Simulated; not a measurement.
# Hf2C: properties of a relaxed candidate

This session takes a relaxed cell of Hf2C and sets out to see whether it has a gap, which orbitals make up the states near it and how charge is shared.

Method: DFT PBE, scalar-relativistic, plane waves, PAW.

1 further run of the same task is left out (set aside as unsound or not needed). Runs told in other sessions of the task aren't counted.

**1. The starting structure**

Symmetry: P4/mmm, No. 123, tetragonal system. The conventional cell has a = 3.943 Å, b = 3.943 Å, c = 3.059 Å, α = 90.00°, β = 90.00°, γ = 90.00°. Hf (site symmetry mmm) has 4 C at 2.50 Å and 4 Hf at 2.79 Å in its first shell of neighbours. C (site symmetry 4/mmm) has 8 Hf at 2.50 Å in its first shell of neighbours.

Coordinates:

```
Hf C
1.0
     3.94347    0.00000    0.00000
     0.00000    3.94347    0.00000
     0.00000    0.00000    3.05949
Hf C
2 1
Direct
  0.00000 0.50000 0.50000
  0.50000 0.00000 0.50000
  0.00000 0.00000 0.00000
```

The cell was relaxed beforehand at this level, from a database cell with other species swapped in; it needn't be the stable form of this composition. At a tolerance of 0.05 Å it has space group P4/mmm (No. 123); it has 15.86 Å³/atom, an uncorrected energy of +0.18 eV/atom over the elements.

**2. Bands, states and charges**

File input.yaml:

```yaml
crystal:
  lattice:
    - [3.9434725479, 0.0, 0.0]
    - [0.0, 3.9434725479, 0.0]
    - [0.0, 0.0, 3.0594852402]
  atoms:
    - { symbol: Hf, position: [0.0, 0.5, 0.5] }
    - { symbol: Hf, position: [0.5, 0.0, 0.5] }
    - { symbol: C, position: [0.0, 0.0, 0.0] }
basis:
  ecutwfc: 420
kpoints:
  mp_grid: { grid: [12, 12, 16] }
  band_path:
    path:
      - [[0.0, 0.0, 0.0], [0.0, 0.5, 0.0], [0.5, 0.5, 0.0], [0.0, 0.0, 0.0], [0.0, 0.0, 0.5], [0.0, 0.5, 0.5], [0.5, 0.5, 0.5], [0.0, 0.0, 0.5]]
      - [[0.0, 0.5, 0.0], [0.0, 0.5, 0.5]]
      - [[0.5, 0.5, 0.0], [0.5, 0.5, 0.5]]
    npoints: 14
hamiltonian:
  xc: pbe
scf:
  occupations: { method: gaussian, width: 0.1 }
  n_extra_bands: 7
output:
  forces: true
  stress: true
  eigenvalues: true
  populations: true
  dos: { projected: true, de: 0.02, nscf_kmesh: { grid: [15, 15, 20] } }
  bader: true
```

Launch:

```sh
dft run input.yaml --threads 1 --pin off --max-ram 2560MiB --backend cpu --events-out ev --progress --plain --runs-dir out
```

Standard output:

```text
Warning: RAYON_NUM_THREADS=1 ignored (pool sized by the plan → 1); use --threads N
scf.n_extra_bands = 7 over 28 filled bands (N_el = 56.0): the run solves 35 bands
Engine: dft, x86_64-unknown-linux-gnu
Pseudopotentials: kind: paw
Pseudopotential: Hf, paw, valence charge 26, recommended cutoff 420 eV (normal), Hf.paw
Pseudopotential: C, paw, valence charge 4, recommended cutoff 420 eV (normal), C.paw
Functional definition: PBE
  parameter kappa = 0.804
  parameter beta = 0.06672455060314922
  exchange = pbe_x(kappa = kappa, mu = beta*pi^2/3)
  correlation = pbe_c(beta = beta)
Crystal: 3 atoms, lattice volume = 47.578 Å³
Basis set: ecut = 420 eV, 923 PW (Γ), exchange–correlation on 54×54×48 points (8 copies of the dense FFT grid, shifted against one another)
Bands: 35, of which v1, the nominal top of the filled ones, is band 28 counted from 1 (27 counted from 0)
Symmetry: 16 space group operations
Space group: P4/mmm (ITA 123), of the structure as read, at distance tolerance 3.6e-5 Å
k-points: 252 of 2304
Non-local potential: Hf, projectors of the file, l = 0: 3, l = 1: 2, l = 2: 2, l = 3: 3
Non-local potential: C, projectors of the file, l = 0: 2, l = 1: 2, l = 2: 1
PAW form: soft (Blöchl's): semilocal exchange-correlation on the pseudo side does not see the compensation charge
PAW one-centre angular grid: Hf, 590 points (default); XC on 64 Gauss nodes
PAW one-centre angular grid: C, 110 points (default); XC on 64 Gauss nodes
Initial density: superposition of atomic densities (neutral atoms: chi_scale 0, normalization atom), corrected by the library's trained network
Initial wavefunctions: pseudopotential atomic-orbital guess
Functional: x = pbe(κ = 0.804, μ = 0.2195149727645171), c = pbe(β = 0.06672455060314922)
SCF iter   1: F=—  HF=-31693.131621 eV  |F-HF|=—  |Δ(HF+E_count)|=         —  Δρ=6.46e-3  dr2=3.28e-2  ethr=1.77e-3  ⟨swp⟩=4.2  Hψ=28006  notcnv=0  defer=4
preconditioner: auto → Kerker (q_TF=auto, 2.803 Å⁻¹)  [metal: Δε(μ)=0.039 eV  Ē_g=17.658 eV  σ=0.100 eV  W_gap=0.21  n_scr=18 (ndim 8)  ℏωp=38.8 eV  f_vac=0.000  D(μ)=1.09/eV (n_scr^D=4)]
SCF iter   2: F=—  HF=-31693.125901 eV  |F-HF|=—  |Δ(HF+E_count)|=   5.72e-3  Δρ=4.40e-3  dr2=1.59e-2  ethr=5.86e-5  ⟨swp⟩=1.2  Hψ=10882  notcnv=0  defer=28
SCF iter   3: F=—  HF=-31693.120656 eV  |F-HF|=—  |Δ(HF+E_count)|=   5.25e-3  Δρ=8.00e-4  dr2=4.75e-4  ethr=2.84e-5  ⟨swp⟩=2.0  Hψ=9448  notcnv=0  defer=28
SCF iter   4: F=—  HF=-31693.120542 eV  |F-HF|=—  |Δ(HF+E_count)|=   1.14e-4  Δρ=3.77e-4  dr2=4.96e-5  ethr=8.48e-7  ⟨swp⟩=2.0  Hψ=14566  notcnv=0  defer=28
SCF iter   5: F=—  HF=-31693.120518 eV  |F-HF|=—  |Δ(HF+E_count)|=   2.41e-5  Δρ=1.63e-4  dr2=9.98e-6  ethr=8.86e-8  ⟨swp⟩=2.0  Hψ=15482  notcnv=0  defer=29
SCF iter   6: F=—  HF=-31693.120515 eV  |F-HF|=—  |Δ(HF+E_count)|=   3.02e-6  Δρ=5.27e-5  dr2=1.16e-6  ethr=1.78e-8  ⟨swp⟩=2.0  Hψ=13346  notcnv=0  defer=29
SCF iter   7: F=-31693.120515 eV  HF=-31693.120515 eV  |F-HF|=1.94e-8  |Δ(HF+E_count)|=   1.85e-7  Δρ=1.21e-5  dr2=8.56e-8  ethr=1.79e-10  ⟨swp⟩=7.3  Hψ=43742  notcnv=0
SCF 1 converged in 7 iterations: F = -31693.120515 eV  dr2 = 8.56e-8
NSCF: frozen V_eff on 129 k-points
NSCF: frozen V_eff on 396 k-points
SCF converged after 7 iterations
Free energy (F): -31693.120515 eV
Harris-Foulkes:  -31693.120515 eV  (|F-HF|=1.94e-8)
Internal energy: -31693.114366 eV  (E = F + TS)
E sigma→0 (E₀):  -31693.117440 eV
Entropy (-TS):   -0.006149 eV (-2.050 meV/atom)
Fermi energy:    20.081335 eV
--- Per-component energies (eV) ---
  E_band       = 144.935949
  E_kinetic    = 939.927183
  E_local      = -10387.510176  (includes V_loc(G=0)·N_el)
  E_nonlocal   = -2461.904803
  E_hartree    = 4905.862972
  E_xc         = -649.649983
  E_vxc        = -594.106986  (∫ρ·V_xc dr)
  E_paw        = -13954.991788  (= ΣΔE_a)
  E_vpaw       = 2836.800379  (= ΣTr[D̂ρ^β])
  E_aug_tail   = 0.000004  (compensation charges beyond the density's cutoff)
  E_ewald      = -10084.847775
  E_smearing   = -0.006149  (= −TS)
  E_closure    = -0.000000  (closes the sum)
  Σ components = -31693.120515   (vs F -31693.120515, Δ=0.00e0)
--- Forces (eV/Å), atoms counted from 1 ---
  atom   1  Hf     0.00000000     0.00000000     0.00000000
  atom   2  Hf     0.00000000     0.00000000     0.00000000
  atom   3  C      0.00000000     0.00000000     0.00000000
  max |Σ_I F_I| component: 6.31e-29 eV/Å
--- Stress (GPa, compression-positive) ---
        0.005956       0.000000       0.000000
        0.000000       0.005956       0.000000
        0.000000       0.000000       0.009283
  P = ⅓ Tr σ = 0.0071 GPa (0.071 kbar)
--- Band table (eV; the first three rows and the last of 252) ---
  k-point 0: bands = ["-41.5989", "-41.3988", "-10.8133", "-10.8133", "-10.1316", "-9.8496", "-9.6485", "-9.6485", "8.1193", "8.4737", "8.4737", "8.5032", "8.5056", "8.5261", "8.5285", "8.5285", "8.5680", "8.5754", "8.5754", "8.5896", "8.5896", "8.6026", "8.6043", "15.5487", "18.1244", "18.2636", "18.7807", "18.7807", "19.6773", "20.5894", "22.5663", "22.5663", "24.8972", "26.2736", "26.2736"]
  k-point 1: bands = ["-41.5976", "-41.3977", "-10.8100", "-10.8100", "-10.1585", "-9.8714", "-9.6464", "-9.6464", "8.1764", "8.4752", "8.4752", "8.5023", "8.5183", "8.5240", "8.5293", "8.5293", "8.5676", "8.5757", "8.5757", "8.5903", "8.5903", "8.6000", "8.6041", "15.6074", "18.0382", "18.2876", "18.5633", "18.5633", "19.8452", "20.4926", "22.7930", "22.7930", "25.1405", "26.0854", "26.0854"]
  k-point 2: bands = ["-41.5939", "-41.3943", "-10.8004", "-10.8004", "-10.2342", "-9.9331", "-9.6406", "-9.6406", "8.3039", "8.4795", "8.4795", "8.4999", "8.5169", "8.5316", "8.5316", "8.5663", "8.5766", "8.5766", "8.5924", "8.5924", "8.5929", "8.5972", "8.6036", "15.7765", "17.6977", "18.0507", "18.0507", "18.3572", "20.3429", "20.4242", "23.2795", "23.2795", "25.7000", "25.7398", "25.7398"]
  k-point 251: bands = ["-41.4646", "-41.4646", "-10.9694", "-10.8775", "-10.5851", "-10.5851", "-9.4854", "-9.4554", "8.4701", "8.4773", "8.4792", "8.4792", "8.5211", "8.5276", "8.5276", "8.5354", "8.5680", "8.5680", "8.5810", "8.5939", "8.6489", "8.6544", "9.5405", "16.8454", "17.5346", "18.4961", "18.4961", "18.8797", "18.8797", "23.7038", "23.7038", "24.1171", "24.5935", "24.8295", "25.5353"]
--- Löwdin populations: 3 sites ---
  site symbol       q [e]
     0     Hf     25.5946
     1     Hf     25.5946
     2      C      4.7087
  spilling = 0.001825 (of n_electrons = 56.000000)
--- Bader charges: 3 sites ---
  site symbol  charge [e]  shift [e]
     0     Hf      0.9979     0.0004
     1     Hf      0.9979     0.0004
     2      C     -1.9959     0.0008
  estimated error of the sums over rays = 3.0e-4 e
```

Wall time 2.2 min (1 thread of Intel Xeon at 2.50GHz (Skylake/Cascade Lake), shared host); peak memory 0.69 GiB.

Site by site:

```csv
atom,Löwdin electrons,Bader charge (e),Bader volume (Å³)
Hf1,25.59,+1.00,16.5
Hf2,25.59,+1.00,16.5
C3,4.71,-2.00,14.7
```

From bands.tsv, the levels nearest the Fermi level at the path's corners, in eV from the Fermi level:

| point | band 25 | band 26 | band 27 | band 28 | band 29 | band 30 | band 31 | band 32 |
| --- | --- | --- | --- | --- | --- | --- | --- | --- |
| Γ | -1.96 | -1.82 | -1.30 | -1.30 | -0.40 | 0.51 | 2.48 | 2.48 |
| X | -2.01 | -1.23 | -1.16 | -1.10 | 1.04 | 1.20 | 2.81 | 3.60 |
| M | -5.54 | -2.41 | -0.61 | -0.61 | 0.07 | 1.86 | 2.11 | 2.11 |
| Γ | -1.96 | -1.82 | -1.30 | -1.30 | -0.40 | 0.51 | 2.48 | 2.48 |
| Z | -4.38 | -4.38 | -2.75 | -1.11 | 2.51 | 2.51 | 2.55 | 6.18 |
| R | -3.69 | -3.38 | -0.18 | 0.55 | 1.97 | 2.09 | 2.21 | 2.90 |
| A | -2.55 | -1.58 | -1.58 | -1.20 | -1.20 | 3.62 | 3.62 | 4.04 |
| Z | -4.38 | -4.38 | -2.75 | -1.11 | 2.51 | 2.51 | 2.55 | 6.18 |
| X | -2.01 | -1.23 | -1.16 | -1.10 | 1.04 | 1.20 | 2.81 | 3.60 |
| R | -3.69 | -3.38 | -0.18 | 0.55 | 1.97 | 2.09 | 2.21 | 2.90 |
| M | -5.54 | -2.41 | -0.61 | -0.61 | 0.07 | 1.86 | 2.11 | 2.11 |
| A | -2.55 | -1.58 | -1.58 | -1.20 | -1.20 | 3.62 | 3.62 | 4.04 |

States per cell in windows of 1 eV, from dos.tsv and pdos.tsv (zero at the Fermi level):

| from | to | total | Hf 6s | Hf 5d | C 2p |
| --- | --- | --- | --- | --- | --- |
| -8 | -7 | 0.00 | 0.00 | 0.00 | 0.00 |
| -7 | -6 | 0.04 | 0.00 | 0.01 | 0.02 |
| -6 | -5 | 0.50 | 0.10 | 0.15 | 0.21 |
| -5 | -4 | 1.66 | 0.30 | 0.57 | 0.68 |
| -4 | -3 | 2.11 | 0.11 | 0.96 | 0.96 |
| -3 | -2 | 1.75 | 0.07 | 0.80 | 0.81 |
| -2 | -1 | 1.59 | 0.10 | 1.09 | 0.34 |
| -1 | 0 | 2.36 | 0.11 | 1.89 | 0.27 |
| 0 | 1 | 1.33 | 0.04 | 1.08 | 0.17 |
| 1 | 2 | 1.94 | 0.12 | 1.54 | 0.19 |
| 2 | 3 | 2.23 | 0.15 | 1.79 | 0.18 |
| 3 | 4 | 2.50 | 0.16 | 2.03 | 0.15 |

The solved bands begin to run out at 4.3 eV, so nothing above is shown.

Below -8 eV lie 46 or so more states.

**3. A further run, with the input changed**

File input.yaml:

```yaml
crystal:
  lattice:
    - [3.9434725479, 0.0, 0.0]
    - [0.0, 3.9434725479, 0.0]
    - [0.0, 0.0, 3.0594852402]
  atoms:
    - { symbol: Hf, position: [0.0, 0.5, 0.5] }
    - { symbol: Hf, position: [0.5, 0.0, 0.5] }
    - { symbol: C, position: [0.0, 0.0, 0.0] }
basis:
  ecutwfc: 420
kpoints:
  mp_grid: { grid: [12, 12, 16] }
hamiltonian:
  xc: pbe
scf:
  occupations: { method: gaussian, width: 0.1 }
  max_iter: 5
output:
  forces: true
  eigenvalues: true
  stress: true
```

Launch:

```sh
dft run input.yaml --threads 1 --pin off --max-ram 2560MiB --backend cpu --events-out ev --progress --plain --runs-dir out
```

Standard output:

```text
Warning: RAYON_NUM_THREADS=1 ignored (pool sized by the plan → 1); use --threads N
Engine: dft, x86_64-unknown-linux-gnu
Pseudopotentials: kind: paw
Pseudopotential: Hf, paw, valence charge 26, recommended cutoff 420 eV (normal), Hf.paw
Pseudopotential: C, paw, valence charge 4, recommended cutoff 420 eV (normal), C.paw
Functional definition: PBE
  parameter kappa = 0.804
  parameter beta = 0.06672455060314922
  exchange = pbe_x(kappa = kappa, mu = beta*pi^2/3)
  correlation = pbe_c(beta = beta)
Crystal: 3 atoms, lattice volume = 47.578 Å³
Basis set: ecut = 420 eV, 923 PW (Γ), exchange–correlation on 54×54×48 points (8 copies of the dense FFT grid, shifted against one another)
Bands: 34, of which v1, the nominal top of the filled ones, is band 28 counted from 1 (27 counted from 0)
Symmetry: 16 space group operations
Space group: P4/mmm (ITA 123), of the structure as read, at distance tolerance 3.6e-5 Å
k-points: 252 of 2304
Non-local potential: Hf, projectors of the file, l = 0: 3, l = 1: 2, l = 2: 2, l = 3: 3
Non-local potential: C, projectors of the file, l = 0: 2, l = 1: 2, l = 2: 1
PAW form: soft (Blöchl's): semilocal exchange-correlation on the pseudo side does not see the compensation charge
PAW one-centre angular grid: Hf, 590 points (default); XC on 64 Gauss nodes
PAW one-centre angular grid: C, 110 points (default); XC on 64 Gauss nodes
Initial density: superposition of atomic densities (neutral atoms: chi_scale 0, normalization atom), corrected by the library's trained network
Initial wavefunctions: pseudopotential atomic-orbital guess
Functional: x = pbe(κ = 0.804, μ = 0.2195149727645171), c = pbe(β = 0.06672455060314922)
SCF iter   1: F=—  HF=-31693.131627 eV  |F-HF|=—  |Δ(HF+E_count)|=         —  Δρ=6.46e-3  dr2=3.29e-2  ethr=1.77e-3  ⟨swp⟩=4.0  Hψ=26914  notcnv=0  defer=2
preconditioner: auto → Kerker (q_TF=auto, 2.803 Å⁻¹)  [metal: Δε(μ)=0.039 eV  Ē_g=17.269 eV  σ=0.100 eV  W_gap=0.21  n_scr=18 (ndim 8)  ℏωp=38.8 eV  f_vac=0.000  D(μ)=1.09/eV (n_scr^D=4)]
SCF iter   2: F=—  HF=-31693.125900 eV  |F-HF|=—  |Δ(HF+E_count)|=   5.73e-3  Δρ=4.40e-3  dr2=1.59e-2  ethr=5.87e-5  ⟨swp⟩=1.2  Hψ=10646  notcnv=0  defer=6
SCF iter   3: F=—  HF=-31693.120652 eV  |F-HF|=—  |Δ(HF+E_count)|=   5.25e-3  Δρ=8.07e-4  dr2=4.87e-4  ethr=2.84e-5  ⟨swp⟩=5.5  Hψ=55036  notcnv=0
SCF iter   4: F=—  HF=-31693.120542 eV  |F-HF|=—  |Δ(HF+E_count)|=   1.10e-4  Δρ=3.95e-4  dr2=5.40e-5  ethr=8.70e-7  ⟨swp⟩=3.3  Hψ=50492  notcnv=0
SCF iter   5: F=—  HF=-31693.120517 eV  |F-HF|=—  |Δ(HF+E_count)|=   2.46e-5  Δρ=1.67e-4  dr2=1.02e-5  ethr=9.65e-8  ⟨swp⟩=3.6  Hψ=40488  notcnv=0
Error: did not converge after 5 iterations: onsite_residual = 1.34e-5 (threshold 1.00e-7), under the density mixer `msr1`, which `scf.mixing.algorithm: auto` chose by the deck's other keys (type `scf.mixing.algorithm: msr1` to keep it); raise `scf.max_iter`, which need not help a stalled SCF, or adjust the mixing (`scf.mixing`) or, under a smearing, its width (`scf.occupations.width`, in either direction: another width is another result); this SCF holds its density and magnetisation to the symmetry operations that it keeps, and cannot end on a state that breaks one of them: if the state sought breaks one, re-run with `crystal.symmetry.detect: false`, without `crystal.symmetry.time_reversal: true`, on a non-collinear deck whose state breaks time reversal, with `crystal.symmetry.time_reversal: false` beside it (there exact exchange or a DFT+U term alone can polarise the run; a magnetic state wants starting moments), where the deck allows it (that run may end on another state, and need not converge either); this run sums exchange and correlation on more points than the dense box has (`basis.xc_grid`), where a deck that converges on the dense box may not converge: try another level (where the key is left out runs that use forces, runs that use the stress, dielectric runs by a finite field, finite-displacement phonons, runs of phonons.displacement_patterns under a GGA or a meta-GGA, phonons by method: dfpt, dielectric runs by the response, runs on support functions, runs on PAW files under a meta-GGA or a hybrid on one, runs at kind: all_electron or under a hybrid on a GGA, runs under a text's formulas of a gradient, and runs on PAW files that evaluate rPW86 or Becke's exchange or LYP's correlation can take a finer level, which can go by the root key accuracy; a number is taken as typed), or, where it is served, `1`, the dense box, on which forces and the stress change with where the atoms sit on the grid; a lower level also moves a field's Born charges, by the response (dielectric, § Limitations, in the input reference) or by a finite field; under a meta-GGA, try another mixer (`scf.mixing.algorithm: anderson` or `broyden`); mind that the stability of the state on which such a run converges can go unchecked at the default of `scf.lower_state_search`; see `basis.xc_grid`, Limitations — the other mixer that `auto` picks from is left to try (`scf.mixing.algorithm: broyden`); it can need more iterations, either can converge an SCF that the other leaves open, and the two can end on different states; the input reference at `scf.mixing.algorithm` says more, and from which start to try it
```

Run time: 48 s. Hardware: 1 thread of Intel Xeon at 2.50GHz (Skylake/Cascade Lake), shared host; peak memory 0.53 GiB.

Convergence of the two runs. The quantity is the density residual dr2, in eV.

```csv
cycle,this run,step 2
1,0.0329,0.0328
2,0.0159,0.0159
3,4.9e-4,4.7e-4
4,5.4e-5,5.0e-5
5,1.0e-5,1.0e-5
6,-,1.2e-6
7,-,8.6e-8
```

**4. What went wrong**

No self-consistency after 5 cycles. The density residual dr2 fell from 0.0329 to 1.0e-5 eV (threshold 1.0e-7) and was still falling. The test that failed last is that of the onsite residual, at 1.3e-5. Nothing that it prints is a result.

The suspect setting: scf.max_iter is 5. The limit on iterations ended the loop before it was done.

The cure: delete scf.max_iter (the default then holds).

**5. Outcome**

| quantity | value |
| --- | --- |
| gap | none (metal) |
| states at the Fermi level | 1.40 per eV per cell |
| Bader charges | Hf +1.00, C -2.00 e |

In words: There is no gap at this level. Of the projected weight within 0.25 eV of the Fermi level, the largest part is Hf 5d (83 %). Bader charges reach 2.0 e, so charge transfer in this metal is strong. These runs have no spin-orbit coupling; with Hf it would split and shift bands.
